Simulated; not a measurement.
# InP3: one candidate structure, part 3 of 4

Aim: relax InP3 from this start, AlF3 type (R-3c, No. 167), and see where it ends.

DFT PBE, scalar-relativistic, plane waves, PAW. The steps go on from the part before.

## Step 4: Rough relaxation on the coarse mesh

The input, input.yaml:

```yaml
crystal:
  lattice:
    - [2.5202251677, 1.455052679, 8.1535446543]
    - [-2.5202251677, 1.455052679, 8.1535446543]
    - [0.0, -2.910105358, 8.1535446543]
  atoms:
    - { symbol: In, position: [0.0, 0.0, 0.0] }
    - { symbol: In, position: [0.5, 0.5, 0.5] }
    - { symbol: P, position: [0.5025034227, 0.9974965773, 0.25] }
    - { symbol: P, position: [0.25, 0.5025034227, 0.9974965773] }
    - { symbol: P, position: [0.9974965773, 0.25, 0.5025034227] }
    - { symbol: P, position: [0.4974965773, 0.0025034227, 0.75] }
    - { symbol: P, position: [0.75, 0.4974965773, 0.0025034227] }
    - { symbol: P, position: [0.0025034227, 0.75, 0.4974965773] }
basis:
  ecutwfc: 420
kpoints:
  mp_grid: { grid: [6, 6, 6] }
hamiltonian:
  xc: pbe
scf:
  occupations: { method: gaussian, width: 0.1 }
  lower_state_search: "off"
output:
  forces: true
  stress: true
  eigenvalues: true
relax:
  adjacent_minimum: "off"
  f_tol: 0.04
  max_steps: 70
  cell: { stress_tol: 0.4 }
```

On the command line:

```sh
$ dft run input.yaml --threads 1 --pin off --max-ram 2560MiB --backend cpu --events-out ev --progress --plain --runs-dir out
```

The log of the run:

```text
Warning: RAYON_NUM_THREADS=1 ignored (pool sized by the plan → 1); use --threads N
basis.fft_grid_basis auto: the FFT boxes are laid along the combinations [[1, 0, -1], [0, 1, -1], [0, 0, 1]] of the cell's own vectors, 5.040, 5.040 and 8.657 Å long. The dense box has 36×36×60 points. Along the cell's own vectors, as sized, it would have 60×60×60, 2.78 times as many. Of the 12 symmetry operations that the crystal satisfies within crystal.symmetry.tolerance (time reversal apart; of a slab, those that keep its plane) the dense box along the cell's own vectors carries 12, and the one as laid loses 8 of those. basis.fft_grid_basis: typed keeps the cell's own vectors: state it where this run's energies or levels are differenced outside the engine with another run's, or held beside a run that keeps those vectors.
Engine: dft, x86_64-unknown-linux-gnu
Pseudopotentials: kind: paw
Pseudopotential: In, paw, valence charge 13, recommended cutoff 420 eV (normal), In.paw
Pseudopotential: P, paw, valence charge 5, recommended cutoff 420 eV (normal), P.paw
Functional definition: PBE
  parameter kappa = 0.804
  parameter beta = 0.06672455060314922
  exchange = pbe_x(kappa = kappa, mu = beta*pi^2/3)
  correlation = pbe_c(beta = beta)
Crystal: 8 atoms, lattice volume = 179.397 Å³
Basis set: ecut = 420 eV, 3567 PW (Γ), FFT grids on a1−a3, a2−a3, a3, exchange–correlation on 72×72×120 points (8 copies of the dense FFT grid, shifted against one another)
Bands: 36, of which v1, the nominal top of the filled ones, is band 28 counted from 1 (27 counted from 0)
Symmetry: 12 space group operations
Space group: R-3c (ITA 167), of the structure as read, at distance tolerance 5.6e-5 Å
k-points: 32 of 216
Non-local potential: In, projectors of the file, l = 0: 2, l = 1: 2, l = 2: 2, l = 3: 2
Non-local potential: P, projectors of the file, l = 0: 2, l = 1: 2, l = 2: 2
PAW form: soft (Blöchl's): semilocal exchange-correlation on the pseudo side does not see the compensation charge
PAW one-centre angular grid: In, 590 points (default); XC on 64 Gauss nodes
PAW one-centre angular grid: P, 110 points (default); XC on 64 Gauss nodes
Initial density: superposition of atomic densities (neutral atoms: chi_scale 0, normalization atom), corrected by the library's trained network
Initial wavefunctions: pseudopotential atomic-orbital guess
Functional: x = pbe(κ = 0.804, μ = 0.2195149727645171), c = pbe(β = 0.06672455060314922)
SCF iter   1: F=—  HF=-15728.061610 eV  |F-HF|=—  |Δ(HF+E_count)|=         —  Δρ=2.50e-3  dr2=8.77e-3  ethr=1.77e-3  ⟨swp⟩=9.0  Hψ=6178  notcnv=0
preconditioner: auto → Kerker (q_TF=auto, 2.247 Å⁻¹)  [metal: Δε(μ)=0.059 eV  Ē_g=11.261 eV  σ=0.100 eV  W_gap=0.33  n_scr=28 (ndim 8)  ℏωp=20.7 eV  f_vac=0.007  D(μ)=2.59/eV (n_scr^D=16)]
SCF iter   2: F=—  HF=-15728.062974 eV  |F-HF|=—  |Δ(HF+E_count)|=   1.36e-3  Δρ=1.59e-3  dr2=3.98e-3  ethr=1.57e-5  ⟨swp⟩=2.4  Hψ=2303  notcnv=0  defer=3
SCF iter   3: F=—  HF=-15728.063455 eV  |F-HF|=—  |Δ(HF+E_count)|=   4.82e-4  Δρ=3.56e-4  dr2=3.62e-4  ethr=7.11e-6  ⟨swp⟩=2.0  Hψ=1670  notcnv=0  defer=3
SCF iter   4: F=—  HF=-15728.063431 eV  |F-HF|=—  |Δ(HF+E_count)|=   2.40e-5  Δρ=2.01e-4  dr2=1.11e-4  ethr=6.46e-7  ⟨swp⟩=2.1  Hψ=1431  notcnv=0  defer=3
SCF iter   5: F=—  HF=-15728.063428 eV  |F-HF|=—  |Δ(HF+E_count)|=   3.04e-6  Δρ=4.42e-5  dr2=4.53e-6  ethr=1.98e-7  ⟨swp⟩=2.0  Hψ=1661  notcnv=0  defer=3
SCF iter   6: F=—  HF=-15728.063393 eV  |F-HF|=—  |Δ(HF+E_count)|=   3.50e-5  Δρ=2.03e-5  dr2=1.01e-6  ethr=8.09e-9  ⟨swp⟩=2.0  Hψ=1561  notcnv=0  defer=3
SCF iter   7: F=-15728.063394 eV  HF=-15728.063394 eV  |F-HF|=2.81e-8  |Δ(HF+E_count)|=   2.88e-7  Δρ=3.66e-6  dr2=3.73e-8  ethr=1.79e-10  ⟨swp⟩=10.3  Hψ=6368  notcnv=0
SCF 1 converged in 7 iterations: F = -15728.063394 eV  dr2 = 3.73e-8
relax step   1: F+E_penalty+E_count = -15728.06339367 eV  Δ(F+E_penalty+E_count) = +0.000e0 eV  max|allowed force component| = 2.685e-1 eV/Å  Δτ_max = 0.0000 Å  P = +0.535 GPa  Ω = 179.397 Å³  (7 SCF iters, dr2 threshold 1.00e-7 eV, accepted)
Crystal: 8 atoms, lattice volume = 188.571 Å³
Basis set: ecut = 420 eV, 3681 PW (Γ), FFT grids on a1−a3, a2−a3, a3, exchange–correlation on 72×72×120 points (8 copies of the dense FFT grid, shifted against one another)
Initial density: handed on by an earlier stage of this run
Initial wavefunctions: those handed on with the density
iter 1 solved again at ethr=4.18e-5 eV; its pass at ethr=3.10e-3 eV (dr2=2.34e-2 eV) is discarded
SCF iter   1: F=—  HF=-15728.112111 eV  |F-HF|=—  |Δ(HF+E_count)|=         —  Δρ=3.43e-3  dr2=2.45e-2  ethr=4.18e-5  ⟨swp⟩=2.2  Hψ=8032  notcnv=0
preconditioner: auto → Kerker (q_TF=auto, 2.228 Å⁻¹)  [metal: Δε(μ)=0.065 eV  Ē_g=11.158 eV  σ=0.100 eV  W_gap=0.35  n_scr=28 (ndim 8)  ℏωp=20.2 eV  f_vac=0.004  D(μ)=2.14/eV (n_scr^D=8)]
SCF iter   2: F=—  HF=-15728.110902 eV  |F-HF|=—  |Δ(HF+E_count)|=   1.21e-3  Δρ=2.15e-3  dr2=1.16e-2  ethr=4.18e-5  ⟨swp⟩=1.1  Hψ=1168  notcnv=0
SCF iter   3: F=—  HF=-15728.109615 eV  |F-HF|=—  |Δ(HF+E_count)|=   1.29e-3  Δρ=4.27e-4  dr2=4.26e-4  ethr=2.08e-5  ⟨swp⟩=2.1  Hψ=1664  notcnv=0
SCF iter   4: F=—  HF=-15728.109749 eV  |F-HF|=—  |Δ(HF+E_count)|=   1.34e-4  Δρ=9.27e-5  dr2=2.82e-5  ethr=7.60e-7  ⟨swp⟩=3.2  Hψ=2524  notcnv=0
SCF iter   5: F=—  HF=-15728.109760 eV  |F-HF|=—  |Δ(HF+E_count)|=   1.12e-5  Δρ=3.58e-5  dr2=3.26e-6  ethr=5.04e-8  ⟨swp⟩=2.0  Hψ=1922  notcnv=0
SCF iter   6: F=-15728.109764 eV  HF=-15728.109764 eV  |F-HF|=3.20e-7  |Δ(HF+E_count)|=   3.76e-6  Δρ=1.37e-5  dr2=5.12e-7  ethr=1.43e-9  ⟨swp⟩=9.8  Hψ=5916  notcnv=0
SCF 2 converged in 6 iterations: F = -15728.109764 eV  dr2 = 5.12e-7
relax step   2: F+E_penalty+E_count = -15728.10976401 eV  Δ(F+E_penalty+E_count) = -4.637e-2 eV  max|allowed force component| = 3.490e-2 eV/Å  Δτ_max = 0.0618 Å  P = -0.984 GPa  Ω = 188.571 Å³  energy of the carried Pulay correction = -1.663e-3 eV  (6 SCF iters, dr2 threshold 8.00e-7 eV, accepted)
Crystal: 8 atoms, lattice volume = 183.934 Å³
Basis set: ecut = 420 eV, 3627 PW (Γ), FFT grids on a1−a3, a2−a3, a3, exchange–correlation on 72×72×120 points (8 copies of the dense FFT grid, shifted against one another)
iter 1 solved again at ethr=4.71e-6 eV; its pass at ethr=3.10e-3 eV (dr2=2.64e-3 eV) is discarded
SCF iter   1: F=—  HF=-15728.141041 eV  |F-HF|=—  |Δ(HF+E_count)|=         —  Δρ=1.22e-3  dr2=2.81e-3  ethr=4.71e-6  ⟨swp⟩=3.3  Hψ=7601  notcnv=0
preconditioner: auto → Resta (q_TF=auto, 2.238 Å⁻¹)  ε∞=4.3  [insulator: Δε(μ)=0.107 eV  Ē_g=11.213 eV  σ=0.100 eV  W_gap=0.50  n_scr=28 (ndim 8)  ℏωp=20.5 eV  f_vac=0.003  D(μ)=2.13/eV (n_scr^D=8)  ε∞_Penn≈4.3]
SCF iter   2: F=—  HF=-15728.140823 eV  |F-HF|=—  |Δ(HF+E_count)|=   2.18e-4  Δρ=7.32e-4  dr2=1.07e-3  ethr=4.71e-6  ⟨swp⟩=1.2  Hψ=1190  notcnv=0
SCF iter   3: F=—  HF=-15728.140737 eV  |F-HF|=—  |Δ(HF+E_count)|=   8.62e-5  Δρ=7.74e-5  dr2=1.10e-5  ethr=1.91e-6  ⟨swp⟩=2.1  Hψ=1720  notcnv=0
SCF iter   4: F=—  HF=-15728.140710 eV  |F-HF|=—  |Δ(HF+E_count)|=   2.73e-5  Δρ=2.45e-5  dr2=1.44e-6  ethr=1.96e-8  ⟨swp⟩=2.1  Hψ=2086  notcnv=0
iter 5 did not close the SCF: its close was put off for the readings that it lacked (scf_convergence_deferred on its scf_iter line)
SCF iter   5: F=-15728.140711 eV  HF=-15728.140711 eV  |F-HF|=8.40e-8  |Δ(HF+E_count)|=   8.50e-7  Δρ=5.88e-6  dr2=6.71e-8  ethr=2.57e-9  ⟨swp⟩=2.0  Hψ=2080  notcnv=0
SCF iter   6: F=-15728.140711 eV  HF=-15728.140711 eV  |F-HF|=5.75e-9  |Δ(HF+E_count)|=   8.87e-8  Δρ=1.48e-6  dr2=6.09e-9  ethr=1.20e-10  ⟨swp⟩=5.5  Hψ=4985  notcnv=0
SCF 3 converged in 6 iterations: F = -15728.140711 eV  dr2 = 6.09e-9
relax step   3: F+E_penalty+E_count = -15728.14071084 eV  Δ(F+E_penalty+E_count) = -3.095e-2 eV  max|allowed force component| = 7.473e-3 eV/Å  Δτ_max = 0.0196 Å  P = -0.159 GPa  Ω = 183.934 Å³  energy of the carried Pulay correction = -8.328e-4 eV  (6 SCF iters, dr2 threshold 8.00e-7 eV, accepted)
Initial wavefunctions: pseudopotential atomic-orbital guess (no wavefunctions were taken with the density)
iter 1 solved again at ethr=1.11e-6 eV; its pass at ethr=3.10e-3 eV (dr2=6.21e-4 eV) is discarded
SCF iter   1: F=—  HF=-15728.142166 eV  |F-HF|=—  |Δ(HF+E_count)|=         —  Δρ=6.10e-5  dr2=8.99e-7  ethr=1.11e-6  ⟨swp⟩=4.0  Hψ=9387  notcnv=0
eigensolver tolerance schedule: the retry pair's looser diagonalisation over-reported the residual by 690.06 of it (diagonalisation noise at 0.33 of the residual, at the tolerance the schedule requests for it); recorded, not acted on — ethr = c·dr2/N_el stays at c = 1.0e-1
preconditioner: auto → Resta (q_TF=auto, 2.238 Å⁻¹)  ε∞=4.3  [insulator: Δε(μ)=0.106 eV  Ē_g=11.219 eV  σ=0.100 eV  W_gap=0.50  n_scr=28 (ndim 8)  ℏωp=20.5 eV  f_vac=0.003  D(μ)=2.14/eV (n_scr^D=8)  ε∞_Penn≈4.3]
SCF iter   2: F=—  HF=-15728.142163 eV  |F-HF|=—  |Δ(HF+E_count)|=   2.20e-6  Δρ=3.14e-5  dr2=2.30e-7  ethr=1.60e-9  ⟨swp⟩=3.6  Hψ=2461  notcnv=0
SCF iter   3: F=—  HF=-15728.142165 eV  |F-HF|=—  |Δ(HF+E_count)|=   1.52e-6  Δρ=4.41e-6  dr2=5.33e-9  ethr=4.11e-10  ⟨swp⟩=2.0  Hψ=1998  notcnv=0
iter 4 did not close the SCF: its close was put off for the readings that it lacked (scf_convergence_deferred on its scf_iter line)
SCF iter   4: F=-15728.142165 eV  HF=-15728.142165 eV  |F-HF|=3.66e-10  |Δ(HF+E_count)|=   2.83e-8  Δρ=3.67e-7  dr2=1.85e-10  ethr=9.52e-12  ⟨swp⟩=2.0  Hψ=2140  notcnv=0
iter 5 did not close the SCF: its close was put off for the readings that it lacked (scf_convergence_deferred on its scf_iter line)
SCF iter   5: F=-15728.142165 eV  HF=-15728.142165 eV  |F-HF|=3.46e-11  |Δ(HF+E_count)|=  3.67e-10  Δρ=7.54e-8  dr2=1.93e-11  ethr=1.00e-12  ⟨swp⟩=2.0  Hψ=1551  notcnv=0
SCF iter   6: F=-15728.142165 eV  HF=-15728.142165 eV  |F-HF|=3.64e-12  |Δ(HF+E_count)|=  4.00e-11  Δρ=1.78e-8  dr2=8.76e-13  ethr=1.00e-12  ⟨swp⟩=4.3  Hψ=3697  notcnv=0
SCF 4 converged in 6 iterations: F = -15728.142165 eV  dr2 = 8.76e-13
relax step   4: F+E_penalty+E_count = -15728.14216492 eV  Δ(F+E_penalty+E_count) = -1.454e-3 eV  max|allowed force component| = 7.180e-3 eV/Å  Δτ_max = 0.0000 Å  P = -0.149 GPa  Ω = 183.934 Å³  stress off target by 1.69e-1 GPa  SCF on the basis re-selected at this cell (its energy is not comparable with the rows above)  (6 SCF iters)
basis re-selected at this cell: Δ(F+E_penalty+E_count) = -1.454e-3 eV, ΔP = +0.010 GPa vs the last step (what re-selecting the basis moved, of the pressure what is left beyond the Pulay correction that the steps carried, after the strain that the cell walked since its last selection, with what the two solves' SCF thresholds leave and, on support functions, any second-order correction that the steps lacked; it is no measure of the basis error at this ecutwfc). This SCF's stress stands 1.69e-1 GPa from its target on what of the cell is left free (relax.cell.stress_tol is 4.00e-1 GPa) and its largest allowed force component is 7.18e-3 eV/Å (relax.f_tol is 4.00e-2 eV/Å): within both
SCF converged after 6 iterations
Free energy (F): -15728.142165 eV
Harris-Foulkes:  -15728.142165 eV  (|F-HF|=3.64e-12)
Internal energy: -15728.131471 eV  (E = F + TS)
E sigma→0 (E₀):  -15728.136818 eV
Entropy (-TS):   -0.010694 eV (-1.337 meV/atom)
Fermi energy:    6.698397 eV
--- Per-component energies (eV) ---
  E_band       = -110.847465
  E_kinetic    = 900.300784
  E_local      = -3199.224329  (includes V_loc(G=0)·N_el)
  E_nonlocal   = 937.346640
  E_hartree    = 1229.239996
  E_xc         = -795.912007
  E_vxc        = -558.220061  (∫ρ·V_xc dr)
  E_paw        = -11724.402623  (= ΣΔE_a)
  E_vpaw       = -649.530537  (= ΣTr[D̂ρ^β])
  E_aug_tail   = 0.000071  (compensation charges beyond the density's cutoff)
  E_ewald      = -3075.480002
  E_smearing   = -0.010694  (= −TS)
  E_closure    = 0.000000  (closes the sum)
  Σ components = -15728.142165   (vs F -15728.142165, Δ=0.00e0)
--- Forces (eV/Å), atoms counted from 1 ---
  atom   1  In     0.00000000    -0.00000000    -0.00000000
  atom   2  In     0.00000000     0.00000000     0.00000000
  atom   3  P      0.00718009     0.00000000     0.00000000
  atom   4  P     -0.00359005     0.00621814    -0.00000000
  atom   5  P     -0.00359005    -0.00621814     0.00000000
  atom   6  P     -0.00718009     0.00000000     0.00000000
  atom   7  P      0.00359005    -0.00621814     0.00000000
  atom   8  P      0.00359005     0.00621814    -0.00000000
  max |Σ_I F_I| component: 2.86e-17 eV/Å
--- Stress (GPa, compression-positive) ---
       -0.168778      -0.000000      -0.000000
       -0.000000      -0.168778       0.000000
       -0.000000       0.000000      -0.109838
  P = ⅓ Tr σ = -0.1491 GPa (-1.491 kbar)
--- Band table (eV; the first three rows and the last of 32) ---
  k-point 0: bands = ["-7.7626", "-7.7626", "-7.7624", "-7.7249", "-7.7249", "-7.6662", "-7.6375", "-7.6375", "-7.6303", "-7.6303", "-7.4161", "-7.2269", "-1.2947", "-1.2947", "-1.1167", "-1.1167", "-0.1406", "-0.0614", "1.0013", "2.7402", "2.7402", "3.0882", "3.4966", "3.4966", "4.9788", "6.1332", "6.5474", "6.5474", "6.6768", "6.9523", "6.9523", "9.4237", "9.7732", "9.7732", "10.7690", "11.2278"]
  k-point 1: bands = ["-7.8147", "-7.7678", "-7.7432", "-7.7374", "-7.7182", "-7.6667", "-7.6370", "-7.6369", "-7.6308", "-7.6300", "-7.3431", "-7.0789", "-1.9987", "-1.8108", "-1.3988", "-1.2743", "0.0387", "0.6964", "1.5057", "2.7113", "2.8446", "3.1819", "3.6076", "3.8643", "5.4166", "5.5591", "6.3419", "6.5057", "6.9115", "7.0905", "7.1630", "9.2293", "9.6693", "10.7585", "11.1106", "11.3516"]
  k-point 2: bands = ["-7.8708", "-7.8037", "-7.7475", "-7.7429", "-7.6858", "-7.6683", "-7.6371", "-7.6362", "-7.6301", "-7.6290", "-7.0980", "-6.8544", "-2.7988", "-2.7401", "-1.6035", "-1.5477", "0.5257", "1.1370", "1.6698", "3.1932", "3.4314", "3.5578", "4.1927", "4.4558", "4.6744", "5.3447", "6.3015", "6.3202", "7.3834", "7.6649", "8.4309", "9.0552", "9.4162", "9.6642", "10.0819", "10.6909"]
  k-point 31: bands = ["-7.7430", "-7.7430", "-7.7430", "-7.7430", "-7.7028", "-7.7028", "-7.6347", "-7.6347", "-7.6347", "-7.6347", "-7.3389", "-7.3389", "-1.2112", "-1.2112", "-1.2112", "-1.2112", "-0.1123", "-0.1123", "1.9022", "1.9022", "3.1246", "3.1246", "3.1246", "3.1246", "5.4005", "5.4005", "6.6185", "6.6185", "6.6185", "6.6185", "8.0366", "8.0366", "11.2878", "11.2878", "11.2878", "11.2878"]
--- Relaxed structure (3 steps of the walk, 3 accepted, 1 SCFs on fresh bases) ---
  F+E_penalty+E_count = -15728.14216492 eV   max|allowed force component| = 7.180e-3 eV/Å   (the final SCF, on the basis selected at the relaxed cell)
  cell:  # Å, volume = 183.9341 Å³
    - [2.5927956356128568, 1.4969512581747695, 7.898326081480809]
    - [-2.5927956356128568, 1.4969512581747695, 7.898326081480809]
    - [-1.5125208099696377e-18, -2.993902516349538, 7.898326081480809]
  atoms:
    - { symbol: In, position: [1.4237060573082477e-19, 5.633050214188521e-20, -1.9870110787271035e-19] }
    - { symbol: In, position: [0.5, 0.5, 0.5] }
    - { symbol: P, position: [0.4941303858215868, 1.0058696141784131, 0.2499999999999999] }
    - { symbol: P, position: [0.24999999999999983, 0.4941303858215866, 1.0058696141784131] }
    - { symbol: P, position: [1.0058696141784131, 0.24999999999999994, 0.4941303858215865] }
    - { symbol: P, position: [0.5058696141784134, -0.005869614178413196, 0.75] }
    - { symbol: P, position: [0.75, 0.5058696141784131, -0.005869614178413363] }
    - { symbol: P, position: [-0.005869614178413141, 0.75, 0.5058696141784133] }
```

Wall time 23 s (1 thread of AMD EPYC 9R45 (Zen 5), shared host); peak memory 0.53 GiB.

Step by step:

```csv
step,energy from step 1 (eV/cell),largest force component (eV/Å),pressure (GPa),volume (Å³)
1,0.0000,0.2685,0.53,179.40
2,-0.0464,0.0349,-0.98,188.57
3,-0.0773,0.0075,-0.16,183.93
4,-0.0788,0.0072,-0.15,183.93
```

Step 1 is the start. Step 4 repeats the geometry before it on a plane-wave basis chosen anew for that cell, so its energy need not be comparable with the rows above.

Lengths and angles in the start's conventional setting:

|  | before | after | change |
| --- | --- | --- | --- |
| a (Å) | 5.040 | 5.186 | +2.9 % |
| b (Å) | 5.040 | 5.186 | +2.9 % |
| c (Å) | 24.461 | 23.695 | -3.1 % |
| volume (Å³/atom) | 22.42 | 22.99 | +2.5 % |
| shortest distance (Å) | 2.204 | 2.193 | -0.5 % |
| space group (0.01 Å) | R-3c | R-3c | same |

Forces and stress were held to the start's 12 operations: a distortion of lower symmetry was not tested.

(Continued in part 4 of 4.)
